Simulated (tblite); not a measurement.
# GFN2-xTB run of B2H3ClO (SMILES BOBCl)

What is the energy change on altering one bond length of B2H3ClO at GFN2-xTB? The job is set up through a Python script.

The calculation is run with tblite 0.8.0.

16 further runs of the same task are left out: 16 set aside as unsound or not needed.

## (1) The molecule

B2H3ClO: 7 atoms, total charge 0, spin state singlet. SMILES: `BOBCl`. The shape was relaxed beforehand at GFN2-xTB. This is one conformer, not always the lowest.

Bond lengths: B1–O2 1.304 Å, O2–B3 1.296 Å, B3–Cl4 1.742 Å, B1–H5 1.177 Å, B1–H6 1.177 Å, B3–H7 1.176 Å. Angles: B1–O2–B3 176.6°, O2–B3–Cl4 119.0°, O2–B1–H5 119.1°, O2–B1–H6 119.1°, O2–B3–H7 122.2°, Cl4–B3–H7 118.7°, H5–B1–H6 121.8°.

## (2) The harmonic vibrations at GFN2-xTB

Input file input.xyz:

```xyz
7
start geometry
B     -0.400911     1.284898     0.033215
O      0.046602     0.067006    -0.093986
B      0.451588    -1.162083    -0.155993
Cl    -0.077798    -2.289351     1.061638
H      0.223567     2.061638     0.659559
H     -1.408906     1.582678    -0.496695
H      1.165858    -1.544796    -1.007749
```

Input file script.py:

```python
"""GFN2-xTB harmonic vibrations"""
import json
import numpy as np
from tblite.interface import Calculator
from tblite.interface import symbols_to_numbers
from ase.data import atomic_masses

symbols = list(map(str, np.loadtxt("input.xyz", skiprows=2, usecols=0, dtype=str, ndmin=1)))
numbers = np.array(symbols_to_numbers(symbols))
positions = np.loadtxt("input.xyz", skiprows=2, usecols=(1, 2, 3), ndmin=2) / 0.52917721

calculator = Calculator("GFN2-xTB", numbers, positions, charge=0, uhf=0)
calculator.set("verbosity", 0)
calculator.set("accuracy", 0.01)
sp = calculator.singlepoint()
h = 0.005  # bohr
n = positions.size
H, D = np.zeros((n, n)), np.zeros((n, 3))
for a in range(n):
    g, d = [], []
    for sign in (1, -1):
        x = positions.ravel().copy()
        x[a] += sign * h
        calculator.update(x.reshape(-1, 3))
        y = calculator.singlepoint()
        g.append(y.get('gradient').ravel())
        d.append(y.get('dipole'))
    H[a], D[a] = (g[0] - g[1]) / (2 * h), (d[0] - d[1]) / (2 * h)
mass = np.repeat(atomic_masses[numbers], 3)
H = (H + H.T) / 2 / np.sqrt(np.outer(mass, mass))
# project out translations and rotations
com = positions - atomic_masses[numbers] @ positions / atomic_masses[numbers].sum()
T = [np.tile(v, len(numbers)) for v in np.eye(3)] + [np.cross(com, v).ravel() for v in np.eye(3)]
U, sv, _ = np.linalg.svd((np.array(T) * np.sqrt(mass)).T)
Q = U[:, (sv > 1e-3 * sv.max()).sum():]
w, V = np.linalg.eigh(Q.T @ H @ Q)
freq = np.sign(w) * np.sqrt(np.abs(w)) * 5140.487
inten = (((Q @ V).T / np.sqrt(mass)) @ D) ** 2
inten = inten.sum(axis=1) * 974.88
print(f"E = {sp.get('energy'):.8f} Eh, max gradient {np.abs(sp.get('gradient')).max():.2e} Eh/bohr")
print("mode   frequency/cm^-1   IR/(km/mol)")
for i, (v, s) in enumerate(zip(freq, inten), 1):
    print(f"{i:4d} {v:14.2f} {s:14.3f}")
zpe = freq[freq > 0].sum() / 2 / 219474.63
print(f"imaginary modes: {(freq < -10).sum()}, zero-point energy {zpe:.6f} Eh = {zpe * 27.211386:.4f} eV")
out = {k: np.asarray(sp.get(k)).tolist() for k in ("energy", "gradient", "charges", "dipole", "orbital-energies", "orbital-occupations")}
out.update(symbols=symbols, positions=(positions * 0.529177210903).tolist(), frequencies=freq.tolist(), intensities=inten.tolist(), zpe=zpe)
json.dump(out, open("results.json", "w"))
```

Run with:

```bash
python script.py
```

Standard output:

```text
E = -12.74055747 Eh, max gradient 2.06e-05 Eh/bohr
mode   frequency/cm^-1   IR/(km/mol)
   1         130.38          0.889
   2         196.66          0.000
   3         367.35          2.939
   4         384.68          8.559
   5         675.03         37.464
   6         730.21         40.208
   7         882.51        102.297
   8         947.84         43.455
   9         980.78         16.540
  10        1081.41        206.872
  11        1231.42         13.344
  12        1596.53        451.843
  13        2564.42        153.557
  14        2580.42         77.712
  15        2586.23        127.122
imaginary modes: 0, zero-point energy 0.038583 Eh = 1.0499 eV
```

Wall time 0.55 s (1 thread of Intel Xeon at 2.70GHz, shared host).

## (3) The distorted shape: energy and forces at GFN2-xTB

Input file run.py:

```python
"""GFN2-xTB energy and gradient"""
import json
import numpy as np
from tblite.interface import Calculator

symbols = ["B", "O", "B", "Cl", "H", "H", "H"]
numbers = np.array([5, 8, 5, 17, 1, 1, 1])
positions = np.array([  # bohr
    [0.764126, 1.971085, 0.860029],
    [1.603712, -0.331792, 0.611398],
    [2.377328, -2.652225, 0.502663],
    [1.378400, -4.778790, 2.807109],
    [1.949305, 3.432429, 2.046645],
    [-2.663834, 2.997578, -0.935944],
    [3.732035, -3.375574, -1.102735],
])

tb = Calculator("GFN2-xTB", numbers, positions, charge=0, uhf=0)
tb.set("verbosity", 0)
tb.set("accuracy", 0.1)
tb.add("spin-polarization", 1.0)
wfn = tb.singlepoint()

print(f"total energy: {wfn.get('energy') * 27.211386:.8f} eV")
eps = np.atleast_2d(wfn.get("orbital-energies")) * 27.211386
occ = np.atleast_2d(wfn.get("orbital-occupations"))
filled = occ.sum(axis=0) if eps.shape[0] == 1 else occ[0]
homo = np.nonzero(filled > 0.5)[0].max()
print("  MO   occupation   energy/eV")
for i in range(max(0, homo - 4), min(eps.shape[1], homo + 5)):
    print(f"{i + 1:4d} {filled[i]:10.4f} {eps[0, i]:12.4f}")
mu = wfn.get("dipole") * 2.541746
print(f"dipole: {np.linalg.norm(mu):.4f} D, components " + " ".join(f"{c:.4f}" for c in mu))
q = wfn.get("charges")
g = wfn.get("gradient")
print("atom     charge      dE/dx        dE/dy        dE/dz   (Eh/bohr)")
for i, s in enumerate(symbols):
    print(f"{s:<2}{i + 1:<3} {q[i]:9.4f} {g[i, 0]:12.7f} {g[i, 1]:12.7f} {g[i, 2]:12.7f}")
print(f"gradient norm {np.linalg.norm(g):.6f} Eh/bohr")
out = {k: np.asarray(wfn.get(k)).tolist() for k in ("energy", "gradient", "charges", "dipole", "orbital-energies", "orbital-occupations")}
out.update(symbols=symbols, positions=(positions * 0.529177210903).tolist())
json.dump(out, open("results.json", "w"))
```

Run with:

```bash
python run.py
```

Standard output:

```text
total energy: -344.07333466 eV
  MO   occupation   energy/eV
   7     1.0000     -13.4159
   8     1.0000     -12.6765
   9     1.0000     -12.1665
  10     1.0000     -11.6914
  11     1.0000     -10.6066
  12     0.0000      -7.5226
  13     0.0000      -6.7154
  14     0.0000      -5.5448
  15     0.0000      -1.2209
dipole: 2.0187 D, components 1.8076 0.6999 -0.5640
atom     charge      dE/dx        dE/dy        dE/dz   (Eh/bohr)
B 1      0.3223    0.0247763    0.0103496    0.0190959
O 2     -0.2126    0.0172010   -0.0330189    0.0000418
B 3      0.3976   -0.0011093    0.0111805    0.0007618
Cl4     -0.2421   -0.0004626   -0.0013752    0.0008623
H 5     -0.0348    0.0091926   -0.0020876    0.0050156
H 6     -0.1772   -0.0494411    0.0155115   -0.0256410
H 7     -0.0532   -0.0001568   -0.0005600   -0.0001364
gradient norm 0.077835 Eh/bohr
```

It took 0.26 s on 1 thread of Intel Xeon at 2.70GHz, shared host.

## (4) Summary of results

Level: GFN2-xTB.

| quantity | value |
| --- | --- |
| first shape: total energy | -12.74056 Eh |
| first shape: dipole moment | 2.23 D |
| first shape: HOMO energy | -11.43 eV |
| first shape: LUMO energy | -6.30 eV |
| first shape: HOMO–LUMO gap | 5.13 eV |
| first shape: largest force on an atom | 0.001 eV/Å |
| first shape: lowest harmonic wavenumber | 130 cm⁻¹ |
| first shape: highest harmonic wavenumber | 2586 cm⁻¹ |
| first shape: zero-point energy | 101.3 kJ/mol |
| distorted shape: total energy | -12.64446 Eh |
| distorted shape: dipole moment | 2.02 D |
| distorted shape: HOMO energy | -10.61 eV |
| distorted shape: LUMO energy | -7.52 eV |
| distorted shape: HOMO–LUMO gap | 3.08 eV |
| distorted shape: largest force on an atom | 2.973 eV/Å |
| energy change with the B1–H6 bond stretched from 1.177 to 2.119 Å | 2.615 eV |

In words: With the B1–H6 bond stretched from 1.177 to 2.119 Å the energy rises by 2.61 eV (252 kJ/mol). All 15 modes (first shape) are real, so the shape is a minimum at this level. Mulliken charges (first shape) run from -0.26 on Cl4 to +0.40 on B3. Mulliken charges (distorted shape) run from -0.24 on Cl4 to +0.40 on B3.
